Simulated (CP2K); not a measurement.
# UBLYP-D3(BJ)/DZVP-MOLOPT-SR-GTH (core potential) run of InSiH3ClO (SMILES [SiH3][O][In][Cl])

Aim: the vertical ionisation energy of InSiH3ClO at UBLYP-D3(BJ)/DZVP-MOLOPT-SR-GTH (core potential), from 2 runs. 

The results are computed with CP2K 2026.2.

2 further runs of the same task are left out: 2 set aside as unsound or not needed.

## Step 1: The molecule

InSiH3ClO has 7 atoms, charge 0, and is taken as a doublet. As SMILES, `[SiH3][O][In][Cl]`. The shape is that of a PBE0-D4/def2-TZVP optimisation. This is one conformer, not always the lowest.

Bond lengths: Si1–O2 1.634 Å, O2–In3 1.993 Å, In3–Cl4 2.351 Å, Si1–H5 1.491 Å, Si1–H6 1.486 Å, Si1–H7 1.491 Å. Angles: Si1–O2–In3 137.3°, O2–In3–Cl4 115.6°, O2–Si1–H5 111.6°, O2–Si1–H6 108.5°, O2–Si1–H7 111.6°, H5–Si1–H6 108.8°, H5–Si1–H7 107.5°, H6–Si1–H7 108.8°.

## Step 2: A single-point energy at UBLYP-D3(BJ)/DZVP-MOLOPT-SR-GTH (core potential)

molecule.xyz

```xyz
7

Si     0.016600     1.144600     0.460800
O      0.203700    -0.441600     0.114500
In    -0.437600    -1.723300    -1.270600
Cl     0.330700    -3.933200    -1.041200
H      0.496200     2.009500    -0.655300
H      0.803700     1.457800     1.681900
H     -1.413400     1.486100     0.709900
```

calc.inp

```
&GLOBAL
  PROJECT calc
  RUN_TYPE ENERGY
  PRINT_LEVEL MEDIUM
&END GLOBAL

&FORCE_EVAL
  METHOD Quickstep
  &DFT
    BASIS_SET_FILE_NAME BASIS_MOLOPT
    POTENTIAL_FILE_NAME GTH_POTENTIALS
    MULTIPLICITY 2
    UKS T
    &QS
      METHOD GPW
      EPS_DEFAULT 1.0E-10
    &END QS
    &MGRID
      CUTOFF 400
      REL_CUTOFF 50
      NGRIDS 4
    &END MGRID
    ! no periodic images
    &POISSON
      PERIODIC NONE
      POISSON_SOLVER MULTIPOLE
    &END POISSON
    ! SCF settings
    &SCF
      SCF_GUESS ATOMIC
      EPS_SCF 1.0E-06
      MAX_SCF 50
      &OT
        MINIMIZER DIIS
        PRECONDITIONER FULL_SINGLE_INVERSE
      &END OT
      &OUTER_SCF
        EPS_SCF 1.0E-06
        MAX_SCF 8
      &END OUTER_SCF
    &END SCF
    &XC
      &XC_FUNCTIONAL BLYP
      &END XC_FUNCTIONAL
      &VDW_POTENTIAL
        POTENTIAL_TYPE PAIR_POTENTIAL
        &PAIR_POTENTIAL
          TYPE DFTD3(BJ)
          PARAMETER_FILE_NAME dftd3.dat
          REFERENCE_FUNCTIONAL BLYP
          R_CUTOFF 15
        &END PAIR_POTENTIAL
      &END VDW_POTENTIAL
    &END XC
    ! extra output
    &PRINT
      &MOMENTS
        PERIODIC F
        REFERENCE COM
        MAX_MOMENT 1
      &END MOMENTS
      &MO_CUBES
        NLUMO 1
        NHOMO -1
        WRITE_CUBE F
      &END MO_CUBES
      &HIRSHFELD OFF
      &END HIRSHFELD
    &END PRINT
  &END DFT
  ! structure
  &SUBSYS
    ! vacuum box
    &CELL
      ABC 9.2 12.9 10
      PERIODIC NONE
    &END CELL
    &TOPOLOGY
      COORD_FILE_NAME molecule.xyz
      COORD_FILE_FORMAT XYZ
      &CENTER_COORDINATES
      &END CENTER_COORDINATES
    &END TOPOLOGY
    &KIND Si
      BASIS_SET DZVP-MOLOPT-SR-GTH-q4
      POTENTIAL GTH-BLYP-q4
    &END KIND
    &KIND O
      BASIS_SET DZVP-MOLOPT-SR-GTH-q6
      POTENTIAL GTH-BLYP-q6
    &END KIND
    &KIND In
      BASIS_SET DZVP-MOLOPT-SR-GTH-q13
      POTENTIAL GTH-BLYP-q13
    &END KIND
    &KIND Cl
      BASIS_SET DZVP-MOLOPT-SR-GTH-q7
      POTENTIAL GTH-BLYP-q7
    &END KIND
    &KIND H
      BASIS_SET DZVP-MOLOPT-SR-GTH-q1
      POTENTIAL GTH-BLYP-q1
    &END KIND
  &END SUBSYS
&END FORCE_EVAL
```

Started as:

```
$ OMP_NUM_THREADS=1 cp2k.psmp -i calc.inp -o calc.out
```

What it wrote:

```text
CP2K| version string:                                       CP2K version 2026.2
 CP2K| Input file name                                                  calc.inp

 GLOBAL| Basis set file name                                        BASIS_MOLOPT
 GLOBAL| Potential file name                                      GTH_POTENTIALS
 GLOBAL| Coordinate file name                                       molecule.xyz
 GLOBAL| Method name                                                        CP2K
 GLOBAL| Project name                                                       calc
 GLOBAL| Run type                                                         ENERGY
 GLOBAL| FFT library                                                       FFTW3
 GLOBAL| Diagonalization library                                       ScaLAPACK
 GLOBAL| Global print level                                               MEDIUM
 GLOBAL| Total number of message passing processes                             1
 GLOBAL| Number of threads for this process                                    1
 GLOBAL| CPU model name                                                  UNKNOWN

 CELL| Volume [angstrom^3]:                                          1186.800000
 CELL| Vector a [angstrom]:       9.200     0.000     0.000   |a| =     9.200000
 CELL| Vector b [angstrom]:       0.000    12.900     0.000   |b| =    12.900000
 CELL| Vector c [angstrom]:       0.000     0.000    10.000   |c| =    10.000000
 CELL| Angle (b,c), alpha [degree]:                                    90.000000
 CELL| Angle (a,c), beta  [degree]:                                    90.000000
 CELL| Angle (a,b), gamma [degree]:                                    90.000000
 CELL| Numerically orthorhombic:                                             YES
 CELL| Periodicity                                                          NONE

 GENERATE|  Preliminary Number of Bonds generated:                             0
 GENERATE|  Achieved consistency in connectivity generation.

 PW_GRID| Information for grid number                                          1
 PW_GRID| Cutoff [a.u.]                                                     19.1
 PW_GRID| spherical cutoff:                                                   NO
 PW_GRID|   Bounds   1              0      49                Points:          50
 PW_GRID|   Bounds   2              0      49                Points:          50
 PW_GRID|   Bounds   3              0      49                Points:          50
 PW_GRID| Volume element (a.u.^3)  0.6407E-01     Volume (a.u.^3)      8008.9235
 PW_GRID| Grid span                                                    HALFSPACE

 DFT| Spin unrestricted (spin-polarized) Kohn-Sham calculation               UKS
 DFT| Multiplicity                                                             2
 DFT| Number of spin states                                                    2
 DFT| Charge                                                                   0
 DFT| Self-interaction correction (SIC)                                       NO
 DFT| Cutoffs: density                                              1.000000E-10
 DFT|          gradient                                             1.000000E-10
 DFT|          tau                                                  1.000000E-10
 DFT|          cutoff_smoothing_range                               0.000000E+00
 DFT| XC density smoothing                                                  NONE
 DFT| XC derivatives                                                          PW

 FUNCTIONAL| BECKE88:
 FUNCTIONAL| LYP:

 vdW POTENTIAL|                                                   Pair Potential
 vdW POTENTIAL|          DFT-D3 (Version 3.1)
 vdW POTENTIAL|          Potential Form: S. Grimme et al, JCP 132: 154104 (2010)
 vdW POTENTIAL|          BJ Damping: S. Grimme et al, JCC 32: 1456 (2011)
 vdW POTENTIAL|          Cutoff Radius [Bohr]:                             28.35
 vdW POTENTIAL|          s6 Scaling Factor:                               1.0000
 vdW POTENTIAL|          a1 Damping Factor:                               0.4298
 vdW POTENTIAL|          s8 Scaling Factor:                               2.6996
 vdW POTENTIAL|          a2 Damping Factor:                               4.2359
 vdW POTENTIAL|          Cutoff for CN calculation:                   0.1000E-05

 QS| Method:                                                                 GPW
 QS| Density plane wave grid type                        NON-SPHERICAL FULLSPACE
 QS| Number of grid levels:                                                    4
 QS| Density cutoff [a.u.]:                                                200.0
 QS| Multi grid cutoff [a.u.]: 1) grid level                               200.0
 QS|                           2) grid level                                66.7
 QS|                           3) grid level                                22.2
 QS|                           4) grid level                                 7.4
 QS| Grid level progression factor:                                          3.0
 QS| Relative density cutoff [a.u.]:                                        25.0
 QS| Interaction thresholds: eps_pgf_orb:                                1.0E-05
 QS|                         eps_filter_matrix:                          0.0E+00
 QS|                         eps_core_charge:                            1.0E-12
 QS|                         eps_rho_gspace:                             1.0E-10
 QS|                         eps_rho_rspace:                             1.0E-10
 QS|                         eps_gvg_rspace:                             1.0E-05
[... 208 lines left out ...]
  Step     Update method      Time    Convergence         Total energy    Change
[... 1 line left out ...]
  Decoupling Energy:                                               0.0209149448
[... 1 line left out ...]
  Decoupling Energy:                                               0.0080065906
[... 1 line left out ...]
  Decoupling Energy:                                               0.0010341181
[... 1 line left out ...]
  Decoupling Energy:                                               0.0005387710
[... 1 line left out ...]
  Decoupling Energy:                                               0.0004102529
[... 1 line left out ...]
  Decoupling Energy:                                               0.0003202334
[... 1 line left out ...]
  Decoupling Energy:                                               0.0002842753
[... 1 line left out ...]
  Decoupling Energy:                                               0.0002939208
[... 1 line left out ...]
  Decoupling Energy:                                               0.0003280999
[... 1 line left out ...]
  Decoupling Energy:                                               0.0003216607
[... 1 line left out ...]
  Decoupling Energy:                                               0.0003210939
[... 1 line left out ...]
  Decoupling Energy:                                               0.0003218491
[... 1 line left out ...]
  Decoupling Energy:                                               0.0003347397
[... 1 line left out ...]
  Decoupling Energy:                                               0.0003441491
[... 1 line left out ...]
  Decoupling Energy:                                               0.0003452914
[... 1 line left out ...]
  Decoupling Energy:                                               0.0003470357
[... 1 line left out ...]
  Decoupling Energy:                                               0.0003466086
[... 1 line left out ...]
  Decoupling Energy:                                               0.0003465214
[... 1 line left out ...]
  Decoupling Energy:                                               0.0003469949
[... 1 line left out ...]
  Decoupling Energy:                                               0.0003473230
[... 1 line left out ...]
  Decoupling Energy:                                               0.0003472661
[... 1 line left out ...]
  Decoupling Energy:                                               0.0003469145
[... 1 line left out ...]
  Decoupling Energy:                                               0.0003469183
[... 1 line left out ...]
  Decoupling Energy:                                               0.0003469720
[... 1 line left out ...]
  Decoupling Energy:                                               0.0003470941
[... 1 line left out ...]
  Decoupling Energy:                                               0.0003471830
[... 1 line left out ...]
  Decoupling Energy:                                               0.0003473000
[... 1 line left out ...]
  Decoupling Energy:                                               0.0003474258
[... 1 line left out ...]
  Decoupling Energy:                                               0.0003474640
[... 1 line left out ...]
  Decoupling Energy:                                               0.0003475297
[... 1 line left out ...]
  Decoupling Energy:                                               0.0003475128
[... 1 line left out ...]
  Decoupling Energy:                                               0.0003474976
[... 1 line left out ...]
  Decoupling Energy:                                               0.0003475004
[... 1 line left out ...]
  Decoupling Energy:                                               0.0003475154
[... 1 line left out ...]
  Decoupling Energy:                                               0.0003475349
[... 1 line left out ...]
  Decoupling Energy:                                               0.0003475392
    36 OT DIIS     0.80E-01    2.4     0.00000120       -92.7868997275 -2.62E-09
  Decoupling Energy:                                               0.0003475376
    37 OT DIIS     0.80E-01    2.4     0.00000097       -92.7868997293 -1.75E-09

  *** SCF run converged in    37 steps ***

  Electronic density on regular grids:        -33.0000000005       -0.0000000005
  Core density on regular grids:               32.9999999970       -0.0000000030
  Total charge density on r-space grids:       -0.0000000035
  Total charge density g-space grids:          -0.0000000035

  Overlap energy of the core charge distribution:               0.00000003378391
  Self energy of the core charge distribution:               -179.87383117184373
  Core Hamiltonian energy:                                     51.76345106827282
  Hartree energy:                                              51.35654797091748
  Exchange-correlation energy:                                -16.02012366302339
  Dispersion energy:                                           -0.01294396738837

  Total energy:                                               -92.78689972928129

  outer SCF iter =    1 RMS gradient =   0.97E-06 energy =        -92.7868997293
  outer SCF loop converged in   1 iterations or   37 steps

  Integrated spin density:                                          1.0000000000
  Integrated absolute spin density:                                 1.0611092369
  Ideal and single determinant S**2 :                    0.750000       0.752010

 !-----------------------------------------------------------------------------!
                     Mulliken Population Analysis

 #  Atom  Element  Kind  Atomic population (alpha,beta) Net charge  Spin moment
       1     Si       1         1.950597     1.943373     0.106030     0.007224
       2     O        2         3.330584     3.155167    -0.485751     0.175418
       3     In       3         6.564069     5.956780     0.479151     0.607288
       4     Cl       4         3.698017     3.500458    -0.198475     0.197559
       5     H        5         0.484810     0.484769     0.030421     0.000041
       6     H        5         0.487370     0.474948     0.037682     0.012421
       7     H        5         0.484554     0.484504     0.030942     0.000049
 # Total charge and spin       17.000000    16.000000     0.000000     1.000000

 !-----------------------------------------------------------------------------!

 ELECTRIC/MAGNETIC MOMENTS
  Reference Point [Bohr]              8.93460074     11.06487381      7.46805799
  Charges
    Electronic=    -33.00000000    Core=    33.00000000    Total=     0.00000000
  Dipoles are based on the traditional operator.
  Dipole moment [Debye]
    X= -0.1365445E+01 Y=  0.1214061E+01 Z= -0.1398501E+01  Total=      2.3009104

  Eigenvalues of the occupied subspace spin            1
 ---------------------------------------------
      -0.88258993     -0.74927198     -0.70976128     -0.70834882
      -0.70817309     -0.70511017     -0.68814313     -0.47526842
      -0.39744742     -0.33830032     -0.32945416     -0.32820531
      -0.27679652     -0.27500766     -0.27167470     -0.25855672
      -0.20948274
 Fermi Energy [eV] :   -5.700315

  Eigenvalues of the occupied subspace spin            2
 ---------------------------------------------
      -0.87158836     -0.74215047     -0.70651862     -0.70495693
      -0.70486691     -0.69944371     -0.68165583     -0.47202172
      -0.38910729     -0.32776214     -0.32651094     -0.32141903
      -0.27381427     -0.26925571     -0.26487152     -0.25601001
 Fermi Energy [eV] :   -6.966387

  Using OT eigensolver for additional unoccupied orbitals spin            1
  Lowest Eigenvalues of the unoccupied subspace spin            1
 -----------------------------------------------------
 OT| Eigensolver reached convergence in 59 iterations
      -0.08659541

  Using OT eigensolver for additional unoccupied orbitals spin            2
  Lowest Eigenvalues of the unoccupied subspace spin            2
 -----------------------------------------------------
 OT| Eigensolver reached convergence in 63 iterations
      -0.18367845

 HOMO - LUMO gap [eV] :    3.343934
 HOMO - LUMO gap [eV] :    1.968242

 ENERGY| Total FORCE_EVAL ( QS ) energy [hartree]            -92.786899729281288

 MEMORY| Estimated peak process memory [MiB]                                1242

 -------------------------------------------------------------------------------
 ----                             MULTIGRID INFO                            ----
 -------------------------------------------------------------------------------
 count for grid        1:          24951          cutoff [a.u.]          200.00
 count for grid        2:          20653          cutoff [a.u.]           66.67
 count for grid        3:          11843          cutoff [a.u.]           22.22
 count for grid        4:           3131          cutoff [a.u.]            7.41
 total gridlevel count  :          60578

 -------------------------------------------------------------------------------
 -                                                                             -
 -                                T I M I N G                                  -
 -                                                                             -
 -------------------------------------------------------------------------------
 SUBROUTINE                       CALLS  ASD         SELF TIME        TOTAL TIME
                                MAXIMUM       AVERAGE  MAXIMUM  AVERAGE  MAXIMUM
 CP2K                                 1  1.0    0.202    0.202   91.985   91.985
 qs_energies                          1  2.0    0.000    0.000   91.315   91.315
 scf_env_do_scf                       1  3.0    0.000    0.000   90.306   90.306
 scf_env_do_scf_inner_loop           37  4.0    0.002    0.002   88.131   88.131
 qs_ks_update_qs_env                 38  5.0    0.000    0.000   74.864   74.864
 rebuild_ks_matrix                   37  6.0    0.000    0.000   74.861   74.861
 qs_ks_build_kohn_sham_matrix        37  7.0    0.004    0.004   74.861   74.861
 fft_wrap_pw1pw2                   1232 10.4    0.019    0.019   62.992   62.992
 fft_wrap_pw1pw2_200                782 11.9    7.950    7.950   61.428   61.428
 qs_vxc_create                       37  8.0    0.001    0.001   59.762   59.762
 xc_vxc_pw_create                    37  9.0    0.911    0.911   59.762   59.762
 xc_pw_derive                       444 11.0    0.004    0.004   38.159   38.159
 fft3d_s                           1233 12.4   32.452   32.452   32.461   32.461
 xc_rho_set_and_dset_create          37 10.0    2.856    2.856   30.363   30.363
 xc_pw_divergence                    74 10.0    0.002    0.002   27.877   27.877
 -------------------------------------------------------------------------------

 -------------------------------------------------------------------------------
```

Run time: 92 s. Hardware: 1 thread of Arm Neoverse V2, shared host; peak memory 1.2 GiB.

(Part 1 of 2 ends here.)
